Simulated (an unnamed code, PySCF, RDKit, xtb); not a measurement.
# CH7NO2Si: a search for the lowest isomer, part 2 of 2

Only the formula CH7NO2Si is given. Aim: find the structure of lowest free energy at 400 K, then its properties.

xtb, the unnamed code and PySCF; isolated molecules. Earlier steps stand in the parts before.

## 12. c003a at CCSD(T)/def2-SVP

The input, input.yaml:

```yaml
basis:
  gaussian:
    orbitals: def2-SVP
crystal:
  periodic: [false, false, false]
  atoms:
    - {symbol: C, position_ang: [-2.612065, 1.684265, 0.495289]}
    - {symbol: N, position_ang: [-1.834384, 0.968206, -0.506746]}
    - {symbol: O, position_ang: [-0.002932, 0.314341, -2.286011]}
    - {symbol: O, position_ang: [0.033570, 2.893481, -1.167131]}
    - {symbol: Si, position_ang: [-0.202523, 1.264678, -0.935182]}
    - {symbol: H, position_ang: [-2.149413, 2.658184, 0.684180]}
    - {symbol: H, position_ang: [-2.674178, 1.152985, 1.456946]}
    - {symbol: H, position_ang: [-3.636499, 1.871083, 0.146077]}
    - {symbol: H, position_ang: [-2.234476, 0.083696, -0.795202]}
    - {symbol: H, position_ang: [0.857024, 0.944841, 0.054450]}
    - {symbol: H, position_ang: [0.917081, 0.118842, -2.511254]}
    - {symbol: H, position_ang: [-0.621757, 3.306111, -1.749849]}
correlation:
  method: ccsd_t
  frozen_orbitals: {C: 1, H: 0, O: 1, "N": 1, Si: 5}
```

Launch:

```sh
$ dft run input.yaml --threads 2 --pin off --max-ram 4350MiB --events-out events.jsonl --progress --plain --runs-dir runs
```

The program printed, shortened:

```text
Warning: RAYON_NUM_THREADS=2 ignored (pool sized by the plan → 2); use --threads N
Functional definition: HF
  name "HF"
[...]
1075 factors; integrals over basis functions are off by at most 1.3e-3 eV
[...]
mean field -14555.07505654 eV, -534.8891425436 hartree, gradient 1.2e-6 eV, S^2 0.000000; 0 other end points of the search recorded, 0 dependent functions left out
9 core orbitals not correlated: weight in the atoms' cores, before any rotation towards them, 1.000 or more for the frozen orbitals, at most 0.000 for the correlated occupied ones
reference -14555.07505654 eV, -534.8891425436 hartree; 16, 16 occupied and 84, 84 virtual orbitals, 1075 factors
second order -21.31607810 eV of doubles, -0.00000000 eV of singles
cycle   1  -21.89380607 eV  change   -5.8e-1 eV  update   9.5e-2
[...]
cycle   9  -22.50690503 eV  change   -1.1e-6 eV  update   1.2e-5
perturbative correction -0.52143569 eV, -0.0191624083 hartree
Total energy: -14578.10339727 eV, -535.7354184561 hartree
```

It took 12 s on 2 threads of Arm Neoverse V1, shared host.

## 13. Putting it together

Energies in kcal/mol from c659a; G adds the thermal terms to the CCSD(T)/def2-SVP + MP2/def2-TZVPP - MP2/def2-SVP energy. The columns left of the relaxed level are at the tight-binding geometries.

| label | SMILES | spin | GFN2-xTB | HF/STO-3G | r2SCAN-D4/def2-SVP | B3LYP/6-31G* | HF/def2-SVP | MP2/def2-SVP | CCSD(T)/def2-SVP + MP2/def2-TZVPP - MP2/def2-SVP | G | share at equilibrium | T1 |
| --- | --- | --- | --- | --- | --- | --- | --- | --- | --- | --- | --- | --- |
| c659a | C[Si](N)(O)O | singlet | 0.0 | 0.0 | 0.0 | 0.0 | 0.0 | 0.0 | 0.0 | 0.0 | 100.0 % | 0.010 |
| c003b | CN[SiH](O)O | singlet | -7.4 | 16.9 | 20.1 | 16.8 | 16.9 | 18.4 | 20.8 | 20.7 | < 0.1 % | 0.011 |
| c003a | CN[SiH](O)O | singlet | -7.3 | 18.4 | 21.7 | 16.1 | 16.1 | 17.2 | 20.0 | 20.8 | < 0.1 % | 0.011 |

Lowest found: c659a, `C[Si](N)(O)O`, a singlet of point group C1. Bond lengths: C1–Si5 1.869 Å, N2–Si5 1.734 Å, O3–Si5 1.671 Å, O4–Si5 1.666 Å, C1–H6 1.095 Å, C1–H7 1.097 Å, C1–H8 1.096 Å, N2–H9 1.015 Å, N2–H10 1.014 Å, O3–H11 0.968 Å, O4–H12 0.968 Å. Some angles: C1–Si5–N2 107.5°, C1–Si5–O3 115.2°, C1–Si5–O4 107.2°, N2–Si5–O3 107.0°, N2–Si5–O4 116.5°, O3–Si5–O4 103.7°, Si5–C1–H6 110.2°, Si5–C1–H7 111.0°, Si5–C1–H8 112.0°, Si5–N2–H9 119.2°.

```xyz
12

C    -0.6386    1.5230    0.1736
N     2.0209    0.4321    0.5995
O     0.4085   -0.9636   -1.1169
O     1.1921    1.3797   -2.0032
Si    0.7786    0.5820   -0.6005
H    -1.5078    1.5127   -0.4925
H    -0.3677    2.5723    0.3417
H    -0.9405    1.0923    1.1347
H     2.9361    0.0916    0.3240
H     2.1234    1.1854    1.2707
H     0.4998   -1.6281   -0.4194
H     1.4191    0.7934   -2.7388
```

## 14. Density, orbitals and dipole (PBE0/def2-TZVPD)

The input, input.yaml:

```yaml
crystal:
  periodic: [false, false, false]
  atoms:
    - {symbol: C, position_ang: [-0.638578, 1.523029, 0.173580]}
    - {symbol: "N", position_ang: [2.020899, 0.432110, 0.599525]}
    - {symbol: O, position_ang: [0.408483, -0.963556, -1.116876]}
    - {symbol: O, position_ang: [1.192065, 1.379739, -2.003244]}
    - {symbol: Si, position_ang: [0.778552, 0.581963, -0.600466]}
    - {symbol: H, position_ang: [-1.507841, 1.512689, -0.492505]}
    - {symbol: H, position_ang: [-0.367735, 2.572308, 0.341673]}
    - {symbol: H, position_ang: [-0.940471, 1.092301, 1.134711]}
    - {symbol: H, position_ang: [2.936117, 0.091575, 0.324009]}
    - {symbol: H, position_ang: [2.123378, 1.185408, 1.270696]}
    - {symbol: H, position_ang: [0.499847, -1.628091, -0.419440]}
    - {symbol: H, position_ang: [1.419084, 0.793439, -2.738760]}
basis:
  gaussian:
    orbitals: def2-TZVPD
output:
  forces: true
  orbitals: {seedname: orbitals}
hamiltonian:
  xc: {name: PBE0}
```

Launch:

```sh
$ dft run input.yaml --threads 2 --pin off --max-ram 4350MiB --events-out events.jsonl --progress --plain --runs-dir runs
```

The program printed, shortened:

```text
Warning: RAYON_NUM_THREADS=2 ignored (pool sized by the plan → 2); use --threads N
Functional definition: PBE0
  name "PBE0"
[...]
1374 factors; their error is unknown
[...]
mean field -14609.60249882 eV, -536.8929890875 hartree, gradient 7.7e-6 eV, S^2 0.000000; 0 other end points of the search recorded, 0 dependent functions left out
[...]
reference -14609.60254470 eV, -536.8929907736 hartree; 25, 25 occupied and 235, 235 virtual orbitals, 1374 factors
[...]
Atom 7 at    -0.940471     1.092301     1.134711 Å, force     0.054529     0.017453    -0.105664 eV/Å
Atom 8 at     2.936117     0.091575     0.324009 Å, force    -0.207910     0.065525     0.075274 eV/Å
Atom 9 at     2.123378     1.185408     1.270696 Å, force    -0.018945    -0.180730    -0.148062 eV/Å
Atom 10 at     0.499847    -1.628091    -0.419440 Å, force    -0.061117     0.264179    -0.328292 eV/Å
Atom 11 at     1.419084     0.793439    -2.738760 Å, force    -0.096059     0.276747     0.305065 eV/Å
Dipole moment:     0.199136    -0.113113     0.265394 e Å
```

Wall time 10 s (2 threads of Arm Neoverse V1, shared host); peak memory 0.77 GiB.

## 15. Frequencies after a tight-binding relaxation (GFN2-xTB)

The input, start.xyz:

```xyz
12
c659a
C     -0.638578     1.523029     0.173580
N      2.020899     0.432110     0.599525
O      0.408483    -0.963556    -1.116876
O      1.192065     1.379739    -2.003244
Si     0.778552     0.581963    -0.600466
H     -1.507841     1.512689    -0.492505
H     -0.367735     2.572308     0.341673
H     -0.940471     1.092301     1.134711
H      2.936117     0.091575     0.324009
H      2.123378     1.185408     1.270696
H      0.499847    -1.628091    -0.419440
H      1.419084     0.793439    -2.738760
```

Launch:

```sh
$ xtb start.xyz --gfn 2 --ohess tight
```

The program printed, shortened:

```text
[...]
         ::                     SUMMARY                     ::
         :::::::::::::::::::::::::::::::::::::::::::::::::::::
         :: total energy             -18.595110698752 Eh    ::
         :: gradient norm              0.000167870495 Eh/a0 ::
         :: HOMO-LUMO gap              7.848811102001 eV    ::
         ::.................................................::
         :: SCC energy               -18.774788897622 Eh    ::
         :: -> isotropic ES            0.080766554947 Eh    ::
         :: -> anisotropic ES          0.001944813783 Eh    ::
         :: -> anisotropic XC          0.004136759631 Eh    ::
         :: -> dispersion             -0.006535830501 Eh    ::
         :: repulsion energy           0.179678198871 Eh    ::
         :: add. restraining           0.000000000000 Eh    ::
         :: total charge               0.000000000000 e     ::
         :::::::::::::::::::::::::::::::::::::::::::::::::::::
[...]
          | TOTAL ENERGY              -18.595110698752 Eh   |
          | TOTAL ENTHALPY            -18.495555427296 Eh   |
          | TOTAL FREE ENERGY         -18.536736579819 Eh   |
          | GRADIENT NORM               0.000167790312 Eh/α |
[...]
```

## 16. Electronic excitations (TD-B3LYP/def2-SVPD)

An in-house driver calls PySCF's response routines at TD-B3LYP/def2-SVPD; it has no typed input.

The program printed:

```text
coarse grid: 10288 points
cycle   1  E = -536.6198965836  dE =  4.576e-01  |g| = 1.071e+00  |ddm| = 4.445e+00
cycle   2  E = -536.2561331189  dE =  3.638e-01  |g| = 1.727e+00  |ddm| = 3.681e+00
cycle   3  E = -536.8409014881  dE = -5.848e-01  |g| = 1.488e-01  |ddm| = 2.211e+00
cycle   4  E = -536.8450135708  dE = -4.112e-03  |g| = 6.140e-02  |ddm| = 2.327e-01
cycle   5  E = -536.8458247296  dE = -8.112e-04  |g| = 1.333e-02  |ddm| = 1.052e-01
cycle   6  E = -536.8458628790  dE = -3.815e-05  |g| = 3.623e-03  |ddm| = 2.033e-02
cycle   7  E = -536.8458659326  dE = -3.054e-06  |g| = 5.168e-04  |ddm| = 6.013e-03
final grid: 94152 points
cycle   8  E = -536.9263978228  dE = -3.153e-05  |g| = 4.403e-03  |ddm| = 7.035e-02
cycle   9  E = -536.9263940057  dE =  3.817e-06  |g| = 6.061e-03  |ddm| = 1.344e-02
cycle  10  E = -536.9264025386  dE = -8.533e-06  |g| = 6.784e-04  |ddm| = 7.490e-03
cycle  11  E = -536.9264026314  dE = -9.281e-08  |g| = 1.812e-04  |ddm| = 1.037e-03
cycle  12  E = -536.9264026379  dE = -6.484e-09  |g| = 4.442e-05  |ddm| = 2.345e-04
cycle  13  E = -536.9264026383  dE = -4.386e-10  |g| = 1.147e-05  |ddm| = 9.813e-05
converged SCF energy = -536.9264026383

Static polarisability (au): isotropic 54.427, principal 51.653 54.383 57.245

Singlet excitations
state   eV       nm        f      main configurations
  1   6.2206    199.3   0.03709   H->L 0.98
  2   7.2860    170.2   0.09164   H-1->L 0.88
  3   7.3605    168.4   0.00298   H->L+1 0.47, H->L+2 0.35, H-1->L 0.09
  4   7.5935    163.3   0.03162   H->L+2 0.53, H->L+1 0.37
  5   7.7423    160.1   0.00617   H->L+3 0.76, H-2->L 0.12
  6   7.8575    157.8   0.00166   H-2->L 0.73, H->L+3 0.13
  7   8.3909    147.8   0.00355   H->L+4 0.49, H-1->L+2 0.18, H-3->L 0.12
  8   8.4167    147.3   0.00571   H-1->L+2 0.52, H-1->L+1 0.21, H->L+4 0.11

Triplet excitations (Tamm-Dancoff, eV): 5.9900 7.0389 7.1524
```

The roots found:

| excited state | energy (eV) | strength |
| --- | --- | --- |
| 1 | 6.221 | 0.0371 |
| 2 | 7.286 | 0.0916 |
| 3 | 7.361 | 0.0030 |
| 4 | 7.593 | 0.0316 |
| 5 | 7.742 | 0.0062 |
| 6 | 7.857 | 0.0017 |
| 7 | 8.391 | 0.0036 |
| 8 | 8.417 | 0.0057 |

## 17. NMR shieldings (GIAO PBE0/pcSseg-1)

An in-house driver calls PySCF's response routines at GIAO PBE0/pcSseg-1; it has no typed input.

The program printed:

```text
coarse grid: 10288 points
cycle   1  E = -536.4898027426  dE =  4.590e-01  |g| = 1.021e+00  |ddm| = 3.013e+00
cycle   2  E = -536.3246602860  dE =  1.651e-01  |g| = 1.405e+00  |ddm| = 1.646e+00
cycle   3  E = -536.6788946097  dE = -3.542e-01  |g| = 1.084e-01  |ddm| = 1.064e+00
cycle   4  E = -536.6810043074  dE = -2.110e-03  |g| = 4.071e-02  |ddm| = 9.522e-02
cycle   5  E = -536.6813439893  dE = -3.397e-04  |g| = 7.515e-03  |ddm| = 2.799e-02
cycle   6  E = -536.6813538930  dE = -9.904e-06  |g| = 3.066e-03  |ddm| = 6.934e-03
final grid: 94152 points
cycle   7  E = -536.7247759378  dE = -1.560e-05  |g| = 1.082e-02  |ddm| = 1.631e-02
cycle   8  E = -536.7247476022  dE =  2.834e-05  |g| = 1.632e-02  |ddm| = 1.655e-02
cycle   9  E = -536.7247980111  dE = -5.041e-05  |g| = 4.936e-04  |ddm| = 1.020e-02
cycle  10  E = -536.7247980505  dE = -3.948e-08  |g| = 1.996e-04  |ddm| = 4.274e-04
cycle  11  E = -536.7247980583  dE = -7.742e-09  |g| = 3.705e-05  |ddm| = 1.433e-04
cycle  12  E = -536.7247980585  dE = -2.099e-10  |g| = 1.518e-05  |ddm| = 3.333e-05
converged SCF energy = -536.7247980585

GIAO shielding tensors (ppm)
atom      isotropic    diamagn.    paramagn.     s11        s22        s33       span
  0 C      188.770     257.660     -68.889    182.854    187.529    195.928     13.074
  1 N      230.811     319.249     -88.438    205.211    217.157    270.065     64.854
  2 O      276.723     392.754    -116.031    242.013    280.425    307.730     65.717
  3 O      274.812     388.104    -113.293    242.669    272.591    309.175     66.506
  4 Si     368.442     879.560    -511.118    339.319    365.255    400.753     61.434
  5 H       31.278      31.526      -0.248     26.961     28.465     38.408     11.447
  6 H       31.298      30.038       1.260     27.146     28.846     37.903     10.757
  7 H       31.538      33.316      -1.778     27.179     29.189     38.245     11.067
  8 H       30.912      29.843       1.069     24.374     26.229     42.132     17.758
  9 H       30.736      31.133      -0.397     24.110     27.562     40.535     16.425
 10 H       29.904      33.287      -3.383     22.128     25.176     42.407     20.279
 11 H       29.531      30.124      -0.593     21.576     24.821     42.198     20.622
```

Isotropic shieldings, averaged over atoms that the bond graph makes equivalent (absolute, not shifts):

| atoms | shielding (ppm) |
| --- | --- |
| C1 | 188.8 |
| N2 | 230.8 |
| O3, O4 | 275.8 |
| Si5 | 368.4 |
| H6, H7, H8 | 31.37 |
| H9, H10 | 30.82 |
| H11, H12 | 29.72 |

## 18. The cation at the same geometry (PBE0/def2-TZVPD)

The input, input.yaml:

```yaml
basis:
  gaussian: {orbitals: def2-TZVPD}
crystal:
  periodic: [false, false, false]
  atoms:
    - symbol: C
      position_ang: [-0.638578, 1.523029, 0.173580]
    - symbol: "N"
      position_ang: [2.020899, 0.432110, 0.599525]
    - symbol: O
      position_ang: [0.408483, -0.963556, -1.116876]
    - symbol: O
      position_ang: [1.192065, 1.379739, -2.003244]
    - symbol: Si
      position_ang: [0.778552, 0.581963, -0.600466]
    - symbol: H
      position_ang: [-1.507841, 1.512689, -0.492505]
    - symbol: H
      position_ang: [-0.367735, 2.572308, 0.341673]
    - symbol: H
      position_ang: [-0.940471, 1.092301, 1.134711]
    - symbol: H
      position_ang: [2.936117, 0.091575, 0.324009]
    - symbol: H
      position_ang: [2.123378, 1.185408, 1.270696]
    - symbol: H
      position_ang: [0.499847, -1.628091, -0.419440]
    - symbol: H
      position_ang: [1.419084, 0.793439, -2.738760]
total_charge: 1
magnetization: {spin_polarized: true, initial_magnetization: 1}
hamiltonian: {xc: pbe0}
```

Launch:

```sh
$ dft run input.yaml --threads 2 --pin off --max-ram 4350MiB --events-out events.jsonl --progress --plain --runs-dir runs
```

The program printed, shortened:

```text
Warning: RAYON_NUM_THREADS=2 ignored (pool sized by the plan → 2); use --threads N
[... 2 set-up lines as earlier in the session ...]
[...]
1374 factors; their error is unknown
[...]
mean field -14599.75498321 eV, -536.5310995638 hartree, gradient 2.6e-5 eV, S^2 0.759922; 2 other end points of the search recorded, 0 dependent functions left out
reference -14599.75502490 eV, -536.5311010955 hartree; 25, 24 occupied and 235, 236 virtual orbitals, 1374 factors
Total energy: -14599.75502490 eV, -536.5311010955 hartree
```

It took 20 s on 2 threads of Arm Neoverse V1, shared host; peak memory 0.91 GiB.

Difference from the parent: 9.85 eV.

## 19. The anion at the same geometry (PBE0/def2-TZVPD)

The input, input.yaml:

```yaml
basis:
  gaussian: {orbitals: def2-TZVPD}
crystal:
  periodic: [false, false, false]
  atoms:
    - {symbol: C, position_ang: [-0.638578, 1.523029, 0.173580]}
    - {symbol: "N", position_ang: [2.020899, 0.432110, 0.599525]}
    - {symbol: O, position_ang: [0.408483, -0.963556, -1.116876]}
    - {symbol: O, position_ang: [1.192065, 1.379739, -2.003244]}
    - {symbol: Si, position_ang: [0.778552, 0.581963, -0.600466]}
    - {symbol: H, position_ang: [-1.507841, 1.512689, -0.492505]}
    - {symbol: H, position_ang: [-0.367735, 2.572308, 0.341673]}
    - {symbol: H, position_ang: [-0.940471, 1.092301, 1.134711]}
    - {symbol: H, position_ang: [2.936117, 0.091575, 0.324009]}
    - {symbol: H, position_ang: [2.123378, 1.185408, 1.270696]}
    - {symbol: H, position_ang: [0.499847, -1.628091, -0.419440]}
    - {symbol: H, position_ang: [1.419084, 0.793439, -2.738760]}
total_charge: -1
magnetization: {spin_polarized: true, initial_magnetization: 1}
hamiltonian: {xc: pbe0}
scf: {lower_state_search: "off"}
```

Launch:

```sh
$ dft run input.yaml --threads 2 --pin off --max-ram 4350MiB --events-out events.jsonl --progress --plain --runs-dir runs
```

The program printed, shortened:

```text
Warning: RAYON_NUM_THREADS=2 ignored (pool sized by the plan → 2); use --threads N
[... 2 set-up lines as earlier in the session ...]
[...]
1374 factors; their error is unknown
[...]
mean field -14608.83495427 eV, -536.8647823454 hartree, gradient 5.0e-6 eV, S^2 0.750259; 0 other end points of the search recorded, 0 dependent functions left out
reference -14608.83499244 eV, -536.8647837483 hartree; 26, 25 occupied and 234, 235 virtual orbitals, 1374 factors
Total energy: -14608.83499244 eV, -536.8647837483 hartree
Checks for a lower state left out: stability, starts, cluster_reference, orbital_swaps, neighbouring_geometries, increment
```

Run time: 11 s. Hardware: 2 threads of Arm Neoverse V1, shared host; peak memory 0.84 GiB.

Parent less the species with the added electron: -0.77 eV. The extra electron isn't bound at this geometry, so the number measures the basis, not the molecule.

## 20. The triplet at the same geometry (PBE0/def2-TZVPD)

input.yaml, as its differences from that of step 19:

```diff
@@ -1,3 +1 @@
-basis:
-  gaussian: {orbitals: def2-TZVPD}
 crystal:
@@ -17,5 +15,5 @@
     - {symbol: H, position_ang: [1.419084, 0.793439, -2.738760]}
-total_charge: -1
-magnetization: {spin_polarized: true, initial_magnetization: 1}
-hamiltonian: {xc: pbe0}
-scf: {lower_state_search: "off"}
+basis:
+  gaussian: {orbitals: def2-TZVPD}
+magnetization: {spin_polarized: true, initial_magnetization: 2}
+hamiltonian: {xc: {name: PBE0}}
```

Launch:

```sh
$ dft run input.yaml --threads 2 --pin off --max-ram 4350MiB --events-out events.jsonl --progress --plain --runs-dir runs
```

The program printed, shortened:

```text
Warning: RAYON_NUM_THREADS=2 ignored (pool sized by the plan → 2); use --threads N
[... 2 set-up lines as earlier in the session ...]
[...]
1374 factors; their error is unknown
[...]
mean field -14603.54746506 eV, -536.6704707008 hartree, gradient 4.2e-5 eV, S^2 2.005255; 2 other end points of the search recorded, 0 dependent functions left out
reference -14603.54751207 eV, -536.6704724284 hartree; 26, 24 occupied and 234, 236 virtual orbitals, 1374 factors
Total energy: -14603.54751207 eV, -536.6704724284 hartree
```

It took 19 s on 2 threads of Arm Neoverse V1, shared host; peak memory 0.91 GiB.

It lies 6.06 eV above the singlet.

## 21. Summary of results

What follows sums up all 2 parts.

| quantity | value |
| --- | --- |
| lowest structure found | C[Si](N)(O)O, singlet, C1 |
| next finalist | CN[SiH](O)O, singlet, 20.7 kcal/mol higher in G |
| share at equilibrium, among the finalists | 100.0 % |
| funnel | 98 starts, 94 minima at GFN2-xTB, 10 screening runs (2 of them triplets), 1 rescued, 3 relaxed, 3 ranked |
| harmonic wavenumbers, lowest and highest (B3LYP/6-31G*) | 79 and 3800 cm⁻¹ |
| rotational constants, same geometry | 0.1263, 0.1213, 0.1093 cm⁻¹ |
| dipole moment (PBE0/def2-TZVPD) | 1.68 D |
| HOMO energy (PBE0/def2-TZVPD) | -7.65 eV |
| LUMO energy (PBE0/def2-TZVPD) | -0.20 eV |
| HOMO–LUMO gap (PBE0/def2-TZVPD) | 7.45 eV |
| lowest excitation (TD-B3LYP/def2-SVPD) | 6.22 eV (f = 0.037) |
| strongest of the states computed, same level | 7.29 eV (f = 0.092) |
| lowest triplet excitation, same level, Tamm-Dancoff | 5.99 eV |
| vertical ionisation energy | 9.85 eV |
| vertical electron affinity | -0.77 eV (unbound: the value depends on the basis) |
| vertical triplet less singlet | +6.06 eV |

In words: The search ends on `C[Si](N)(O)O`. The margin of 20.7 kcal/mol over the next finalist is beyond the usual error of the last level; it says nothing of structures that weren't ranked. HF/STO-3G, r2SCAN-D4/def2-SVP, B3LYP/6-31G*, HF/def2-SVP and MP2/def2-SVP already put its bonding pattern lowest among the structures in one piece; GFN2-xTB favours the singlet CN[SiH](O)O. The search is not exhaustive (a finite list of starts, one conformer a finalist), so a lower isomer can't be ruled out. Patterns outside the rules of the enumeration were met only by chance.
